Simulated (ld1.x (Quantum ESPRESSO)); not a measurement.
# Pseudopotential generation for Br: TM, PBE

Aim: build the potential from the settings below, then test how well it stands in for the atom: other configurations, scattering, ghost states and the plane-wave cutoff that it needs.

The numbers are computed with ld1.x (Quantum ESPRESSO) 7.5 (PBE, scalar-relativistic, spin-unpolarised reference atom).

### 1 Settings

Typed settings, in words:

| Item | Value |
| --- | --- |
| element | bromine (Br, Z = 35) |
| type | norm-conserving Troullier–Martins (Kleinman–Bylander form) |
| frozen core | [Ar] 3d10 |
| valence charge | 7 |
| reference configuration | 4s2 4p4.5 (charge +0.5) |
| partial waves | 4p (bound): rc 1.40 bohr; 4d channel at 0.05 Ry: rc 1.50 bohr; 4s (bound): rc 1.35 bohr |
| local potential | the s channel |
| core correction | Bessel-smoothed model core inside 0.75 bohr |

An earlier all-electron run gives the scale for the radii.

All-electron outer shells of the reference configuration (PBE, scalar-relativistic, ld1.x):

```csv
shell,level (eV),outermost node (bohr),outermost maximum (bohr)
3d,-72.09,–,0.43
4s,-25.09,0.67,1.41
4p,-12.50,0.70,1.64
4d,-0.70,0.81,4.93
```

### 2 Generating the potential

Br.in

```
 &input
   title='Br', zed=35., rel=1, dft='PBE', iswitch=3,
   config='[Ar] 3d10 4s2 4p4.5 4d-2',
   nld=3, rlderiv=1.65, eminld=-4.0, emaxld=5.0, deld=0.02
 /
 &inputp
   pseudotype=2, tm=.true., lloc=0,
   nlcc=.true., new_core_ps=.true., rcore=0.75,
   file_pseudopw='Br.UPF', file_wfcaegen='ae.wfc', file_wfcncgen='nc.wfc', file_beta='beta', file_chi='chi'
 /
3
4P  2  1   4.50   0.00  1.40  1.40  0.0
4D  3  2  -2.00   0.05  1.50  1.50  0.0
4S  1  0   2.00   0.00  1.35  1.35  0.0
 &test
   configts(1)='4s2 4p4.5'
 /
```

Command:

```
$ ld1.x < Br.in > Br.out
```

The output, Br.out (without the banner and most projector matrices):

```text
     Program LD1 v.7.5
     --------------------------- All-electron run ----------------------------

     Br
     scalar relativistic calculation

     atomic number is 35.00
     dft =PBE   lsd =0 sic =0 latt =0  beta=0.20 tr2=1.0E-14
     Exchange-correlation= PBE
                           (   1   4   3   4   0   0   0)
     mesh =1213 r(mesh) =  98.95369 a.u. xmin = -7.00 dx = 0.01250
     1 Ry =  13.60569312 eV, c = 137.03599908

     n l     nl                  e(Ry)          e(Ha)          e(eV)
     1 0     1S 1( 2.00)      -979.2639      -489.6319    -13323.5640
     2 0     2S 1( 2.00)      -127.7774       -63.8887     -1738.4999
     2 1     2P 1( 6.00)      -112.7441       -56.3721     -1533.9621
     3 0     3S 1( 2.00)       -17.8931        -8.9466      -243.4487
     3 1     3P 1( 6.00)       -13.1463        -6.5732      -178.8649
     3 2     3D 1(10.00)        -5.2982        -2.6491       -72.0852
     4 0     4S 1( 2.00)        -1.8444        -0.9222       -25.0941
     4 1     4P 1( 4.50)        -0.9189        -0.4594       -12.5018

     final scf error:  1.5E-15 reached in  35 iterations

     Etot =   -5212.456550 Ry,   -2606.228275 Ha,  -70919.084238 eV

     Ekin =    5325.266820 Ry,    2662.633410 Ha,   72453.946149 eV
     Encl =  -12555.736857 Ry,   -6277.868428 Ha, -170829.502608 eV
     Eh   =    2201.881534 Ry,    1100.940767 Ha,   29958.124448 eV
     Exc  =    -183.868047 Ry,     -91.934024 Ha,   -2501.652227 eV

     normalization and overlap integrals

     s(1S/1S) =  1.000000  <r> =   0.0427  <r2> =    0.0025  r(max) =   0.0279
     s(2S/2S) =  1.000000  <r> =   0.1895  <r2> =    0.0424  r(max) =   0.1584
     s(2P/2P) =  1.000000  <r> =   0.1654  <r2> =    0.0335  r(max) =   0.1280
     s(3S/3S) =  1.000000  <r> =   0.5514  <r2> =    0.3498  r(max) =   0.4817
     s(3P/3P) =  1.000000  <r> =   0.5641  <r2> =    0.3728  r(max) =   0.4817
     s(3D/3D) =  1.000000  <r> =   0.5902  <r2> =    0.4322  r(max) =   0.4305
     s(4S/4S) =  1.000000  <r> =   1.6549  <r2> =    3.1348  r(max) =   1.4115
     s(4P/4P) =  1.000000  <r> =   2.0276  <r2> =    4.8011  r(max) =   1.6399

     ------------------------ End of All-electron run ------------------------

     --------------------- Generating NC pseudopotential ---------------------

      Generating local pot.: lloc=0, matching radius rcloc =   1.3500

      Computing core charge for nlcc:

       r > 0.76 : true rho core
      Core charge pseudized with two Bessel functions
      Integrated core pseudo-charge :  20.36

      Wfc   4P  rcut= 1.411  Using Troullier-Martins method

      Wfc   4D  rcut= 1.484  Using Troullier-Martins method

     ------------------- End of pseudopotential generation -------------------

     [... the all-electron block is printed once more ...]


     Computing logarithmic derivative in   1.65024
     Computing logarithmic derivative in   1.65024
     Computing the partial wave expansion
       no projector for channel:   0
     R is outside the sphere for l=    1 j= 0.00
     R is outside the sphere for l=    2 j= 0.00

     ---------------------- Testing the pseudopotential ----------------------

     Br
     scalar relativistic calculation

     atomic number is 35.00   valence charge is  7.00
     dft =PBE   lsd =0 sic =0 latt =0  beta=0.20 tr2=1.0E-14
     mesh =1213 r(mesh) =  98.95369 xmin = -7.00 dx = 0.01250

     n l     nl             e AE (Ry)        e PS (Ry)    De AE-PS (Ry)
     1 0     4S   1( 2.00)       -1.84438       -1.84440        0.00001
     2 1     4P   1( 4.50)       -0.91887       -0.91886       -0.00001

     eps = 1.7E-15  iter = 10

     Etot =   -5212.456550 Ry,   -2606.228275 Ha,  -70919.084238 eV
     Etotps =   -94.839275 Ry,     -47.419637 Ha,   -1290.354068 eV

     Ekin =       8.272843 Ry,       4.136421 Ha,     112.557763 eV
     Encl =     -48.995959 Ry,     -24.497979 Ha,    -666.623981 eV
     Ehrt =      19.933035 Ry,       9.966517 Ha,     271.202756 eV
     Ecxc =     -74.001449 Ry,     -37.000724 Ha,   -1006.841004 eV
     (Ecc =     -68.211462 Ry,     -34.105731 Ha,    -928.064215 eV)
     Epseu=      -0.047745 Ry,      -0.023872 Ha,      -0.649602 eV

     ---------------------- End of pseudopotential test ----------------------
```

Run time: 1.5 s. Hardware: 1 thread of Neoverse-V1, shared host. (Generation and the later configuration tests together.)

Partial waves on a coarse radial grid (AE all-electron, PS pseudo):

```tsv
r (bohr)	4s AE	4s PS	4p AE	4p PS
0.075	0.1252	0.0215	0.1993	0.0035
0.150	0.2485	0.0441	0.1426	0.0138
0.225	-0.0046	0.0688	-0.0719	0.0307
0.300	-0.2758	0.0968	-0.2538	0.0539
0.375	-0.4168	0.1294	-0.3412	0.0829
0.450	-0.4186	0.1678	-0.3389	0.1171
0.525	-0.3207	0.2133	-0.2727	0.1560
0.600	-0.1663	0.2671	-0.1685	0.1990
0.675	0.0105	0.3296	-0.0464	0.2459
0.750	0.1870	0.4005	0.0798	0.2962
0.825	0.3497	0.4780	0.2014	0.3497
0.900	0.4912	0.5591	0.3131	0.4059
0.975	0.6088	0.6392	0.4122	0.4641
1.050	0.7024	0.7132	0.4978	0.5226
1.125	0.7734	0.7761	0.5699	0.5794
1.200	0.8241	0.8244	0.6291	0.6316
1.275	0.8567	0.8568	0.6762	0.6766
1.350	0.8739	0.8739	0.7123	0.7123
1.425	0.8781	0.8781	0.7385	0.7385
1.500	0.8715	0.8715	0.7558	0.7558
1.575	0.8560	0.8560	0.7653	0.7653
1.650	0.8336	0.8336	0.7682	0.7682
1.725	0.8059	0.8059	0.7653	0.7653
1.800	0.7743	0.7743	0.7576	0.7576
1.875	0.7398	0.7398	0.7459	0.7459
1.950	0.7036	0.7036	0.7308	0.7308
```

### 3 Testing the new file in other configurations

Br.test.in

```
 &input
   title='Br', zed=35., rel=1, dft='PBE', iswitch=2,
   config='[Ar] 3d10 4s2 4p4.5 4d-2'
 /
 &test
   file_pseudo='Br.UPF', nconf=8,
   configts(1)='4s2 4p4.5',
   configts(2)='4s2 4p5',
   configts(3)='4s2 4p4',
   configts(4)='4s2 4p3',
   configts(5)='4s2 4p2',
   configts(6)='4s1 4p5',
   configts(7)='4s2 4p5.3',
   configts(8)='4s2 4p1'
 /
```

Command:

```
$ ld1.x < Br.test.in > Br.test.out
```

Br.test.out, the pseudopotential blocks:

```text
     ---------------------- Testing the pseudopotential ----------------------

     Br
     scalar relativistic calculation

     atomic number is 35.00   valence charge is  7.00
     dft =PBE   lsd =0 sic =0 latt =0  beta=0.20 tr2=1.0E-14
     mesh =1213 r(mesh) =  98.95369 xmin = -7.00 dx = 0.01250

     n l     nl             e AE (Ry)        e PS (Ry)    De AE-PS (Ry)
     1 0     4S   1( 2.00)       -1.84438       -1.84440        0.00001
     2 1     4P   1( 4.50)       -0.91887       -0.91886       -0.00001

     eps = 1.7E-15  iter = 10

     Etot =   -5212.456550 Ry,   -2606.228275 Ha,  -70919.084238 eV
     Etotps =   -94.839275 Ry,     -47.419637 Ha,   -1290.354068 eV

     Ekin =       8.272843 Ry,       4.136421 Ha,     112.557763 eV
     Encl =     -48.995959 Ry,     -24.497979 Ha,    -666.623981 eV
     Ehrt =      19.933035 Ry,       9.966517 Ha,     271.202756 eV
     Ecxc =     -74.001449 Ry,     -37.000724 Ha,   -1006.841004 eV
     (Ecc =     -68.211462 Ry,     -34.105731 Ha,    -928.064215 eV)
     Epseu=      -0.047745 Ry,      -0.023872 Ha,      -0.649602 eV

     ---------------------- End of pseudopotential test ----------------------

     ---------------------- Testing the pseudopotential ----------------------

     Br
     [...]
     n l     nl             e AE (Ry)        e PS (Ry)    De AE-PS (Ry)
     1 0     4S   1( 2.00)       -1.47984       -1.47958       -0.00025
     2 1     4P   1( 5.00)       -0.57767       -0.57754       -0.00013

     eps = 9.7E-16  iter = 12

     Etot =   -5212.829535 Ry,   -2606.414768 Ha,  -70924.158959 eV
     Etotps =   -95.212289 Ry,     -47.606144 Ha,   -1295.429181 eV
     dEtot_ae =      -0.372985 Ry
     dEtot_ps =      -0.373014 Ry,   Delta E=       0.000029 Ry

     [...]
     ---------------------- End of pseudopotential test ----------------------

     ---------------------- Testing the pseudopotential ----------------------

     Br
     [...]
     n l     nl             e AE (Ry)        e PS (Ry)    De AE-PS (Ry)
     1 0     4S   1( 2.00)       -2.23398       -2.23446        0.00047
     2 1     4P   1( 4.00)       -1.28406       -1.28430        0.00024

     eps = 5.3E-15  iter =  9

     Etot =   -5211.906836 Ry,   -2605.953418 Ha,  -70911.604995 eV
     Etotps =   -94.289413 Ry,     -47.144706 Ha,   -1282.872818 eV
     dEtot_ae =       0.549714 Ry
     dEtot_ps =       0.549862 Ry,   Delta E=      -0.000148 Ry

     [...]
     ---------------------- End of pseudopotential test ----------------------

     ---------------------- Testing the pseudopotential ----------------------

     Br
     [...]
     n l     nl             e AE (Ry)        e PS (Ry)    De AE-PS (Ry)
     1 0     4S   1( 2.00)       -3.07502       -3.07713        0.00211
     2 1     4P   1( 3.00)       -2.07453       -2.07563        0.00111

     eps = 6.6E-15  iter =  8

     Etot =   -5210.233974 Ry,   -2605.116987 Ha,  -70888.844544 eV
     Etotps =   -92.615645 Ry,     -46.307823 Ha,   -1260.100045 eV
     dEtot_ae =       2.222577 Ry
     dEtot_ps =       2.223630 Ry,   Delta E=      -0.001053 Ry

     [...]
     ---------------------- End of pseudopotential test ----------------------

     ---------------------- Testing the pseudopotential ----------------------

     Br
     [...]
     n l     nl             e AE (Ry)        e PS (Ry)    De AE-PS (Ry)
     1 0     4S   1( 2.00)       -3.98388       -3.98871        0.00483
     2 1     4P   1( 2.00)       -2.93163       -2.93408        0.00245

     eps = 9.8E-15  iter =  7

     Etot =   -5207.736308 Ry,   -2603.868154 Ha,  -70854.862071 eV
     Etotps =   -90.115815 Ry,     -45.057907 Ha,   -1226.088123 eV
     dEtot_ae =       4.720242 Ry
     dEtot_ps =       4.723460 Ry,   Delta E=      -0.003218 Ry

     [...]
     ---------------------- End of pseudopotential test ----------------------

     ---------------------- Testing the pseudopotential ----------------------

     Br
     [...]
     n l     nl             e AE (Ry)        e PS (Ry)    De AE-PS (Ry)
     1 0     4S   1( 1.00)       -2.29409       -2.29623        0.00215
     2 1     4P   1( 5.00)       -1.33246       -1.33334        0.00088

     eps = 3.6E-15  iter =  8

     Etot =   -5210.951055 Ry,   -2605.475528 Ha,  -70898.600937 eV
     Etotps =   -93.332843 Ry,     -46.666422 Ha,   -1269.858026 eV
     dEtot_ae =       1.505495 Ry
     dEtot_ps =       1.506431 Ry,   Delta E=      -0.000936 Ry

     [...]
     ---------------------- End of pseudopotential test ----------------------

     ---------------------- Testing the pseudopotential ----------------------

     Br
     [...]
     n l     nl             e AE (Ry)        e PS (Ry)    De AE-PS (Ry)
     1 0     4S   1( 2.00)       -1.27532       -1.27498       -0.00033
     2 1     4P   1( 5.30)       -0.38640       -0.38624       -0.00016

     eps = 5.0E-15  iter = 11

     Etot =   -5212.973845 Ry,   -2606.486922 Ha,  -70926.122387 eV
     Etotps =   -95.356580 Ry,     -47.678290 Ha,   -1297.392360 eV
     dEtot_ae =      -0.517294 Ry
     dEtot_ps =      -0.517305 Ry,   Delta E=       0.000011 Ry

     [...]
     ---------------------- End of pseudopotential test ----------------------

     ---------------------- Testing the pseudopotential ----------------------

     Br
     [...]
     n l     nl             e AE (Ry)        e PS (Ry)    De AE-PS (Ry)
     1 0     4S   1( 2.00)       -4.94764       -4.95632        0.00869  !
     2 1     4P   1( 1.00)       -3.84312       -3.84714        0.00402

     eps = 6.4E-15  iter =  7

     Etot =   -5204.353576 Ry,   -2602.176788 Ha,  -70808.837653 eV
     Etotps =   -86.729286 Ry,     -43.364643 Ha,   -1180.012052 eV
     dEtot_ae =       8.102975 Ry
     dEtot_ps =       8.109989 Ry,   Delta E=      -0.007014 Ry

     [...]
     ---------------------- End of pseudopotential test ----------------------
```

The tests as a table, with energies relative to 4s2 4p4.5.

```csv
valence configuration,charge,ΔE all-electron (eV),error AE − PS (meV)
4s2 4p5,0,-5.075,+0.4
4s2 4p4,+1,7.479,-2.0
4s2 4p3,+2,30.240,-14
4s2 4p2,+3,64.222,-44
4s1 4p5,+1,20.483,-13
4s2 4p5.3,-0.3,-7.038,+0.1
4s2 4p1,+4,110.247,-95
```

### 4 Logarithmic derivatives

Taken from the files of the generation run. The phase is arctan(r·u′/u) with u = r·R, unwrapped, with energies in Ry. A pole is an energy at which the radial function vanishes at the test radius. The pseudo phase is shifted by a multiple of π to meet the all-electron one at the reference energy. Levels narrower than the energy grid can be missing from the poles. The last column is the largest difference on the grid between −1 and +1 Ry.

```tsv
channel	radius (bohr)	reference (Ry)	poles AE	poles PS	window around the reference with phases within 0.05 rad (Ry)	largest difference near zero (rad)
s	1.65	-1.84	2.59	2.36	the whole range	0.007
p	1.65	-0.92	4.62	none	the whole range	0.007
d	1.65	0.05	none	none	the whole range	0.001
```

Phases (rad) along the scan:

```tsv
E (Ry)	p AE	p PS	s AE	s PS
-4.00	1.143	1.145	0.940	0.936
-3.52	1.093	1.095	0.792	0.788
-3.04	1.024	1.027	0.551	0.547
-2.56	0.928	0.930	0.162	0.159
-2.08	0.784	0.786	-0.344	-0.344
-1.60	0.558	0.559	-0.771	-0.771
-1.12	0.204	0.205	-1.042	-1.044
-0.64	-0.259	-0.258	-1.208	-1.211
-0.16	-0.679	-0.676	-1.316	-1.320
0.32	-0.966	-0.960	-1.391	-1.396
0.80	-1.146	-1.139	-1.446	-1.452
1.28	-1.265	-1.256	-1.488	-1.497
1.76	-1.347	-1.337	-1.523	-1.533
2.24	-1.407	-1.396	-1.552	-1.564
2.72	-1.454	-1.441	-1.577	-1.591
3.20	-1.491	-1.477	-1.600	-1.617
3.68	-1.522	-1.506	-1.620	-1.641
4.16	-1.548	-1.531	-1.640	-1.665
4.64	-1.572	-1.552	-1.659	-1.689
```

### 5 Plane-wave convergence, by spherical Bessel functions

A separate test, outside the generator: the pseudo-atom's Hamiltonian at the reference potential is diagonalised in spherical Bessel functions j_l(qr) that vanish at 20 bohr, with q² up to the cutoff.

All-electron valence levels (Ry): 4p -0.9189, 4s -1.8444. The lowest levels of each channel (Ry) by cutoff; the last column sums, over occupied levels, occupation times the distance from the level at 400 Ry. A positive value at high cutoff is not a bound level.

```tsv
cutoff (Ry)	p #1	p #2	d #1	s #1	f #1	Σ f·Δε (mRy)
8	-0.9177	-0.0928	-0.0550	-1.6327	0.0395	428.6
12	-0.9486	-0.1024	-0.0566	-1.7581	0.0395	306.6
18	-5.9741	-0.9048	-0.0568	-1.8256	0.0395	100.7
25	-22.6315	-0.9164	-0.0577	-1.8324	0.0395	35.0
35	-41.3360	-0.9168	-0.0649	-1.8350	0.0395	28.3
50	-47.2556	-0.9181	-5.5383	-1.8429	0.0395	6.4
60	-47.3658	-0.9186	-8.8680	-1.8439	0.0395	2.3
80	-49.6457	-0.9187	-10.5414	-1.8440	0.0395	1.7
100	-50.6852	-0.9188	-10.6463	-1.8443	0.0395	0.4
120	-50.7301	-0.9188	-10.6597	-1.8444	0.0395	0.2
400	-51.0490	-0.9189	-10.7109	-1.8444	0.0395	0.0
```

The sum stays within 10 mRy from 50 Ry and within 1 mRy from 100 Ry. The sum leaves out empty levels, which can need more. Ghost test: ghost states, bound below the all-electron valence or empty levels of the same l: p at -694.6 eV, d at -145.7 eV.

### 6 What came out

| quantity | value |
| --- | --- |
| cutoffs for 10 and 1 mRy, occupied levels | 50 Ry and 100 Ry |
| bound ghosts | p at -694.56 eV, d at -145.73 eV |
| largest test error (AE − PS) | -95 meV, for 4s2 4p1 |
| largest phase difference near zero energy, channels read | 0.007 rad |

What this shows: It has a bound ghost (p, d), a state that the atom doesn't have, and that rules the file out. By total energies transferability is fair: the largest error is 95 meV on 110.2 eV, for 4s2 4p1. That test lies far up in energy; among those under 40 eV, nearer to bonding, the largest error is 14 meV. It counts as of middling hardness, with 50 Ry needed at the looser tolerance. Near zero energy the phases of the channels with partial waves agree within 0.007 rad. All of this concerns the isolated atom, not yet a solid.
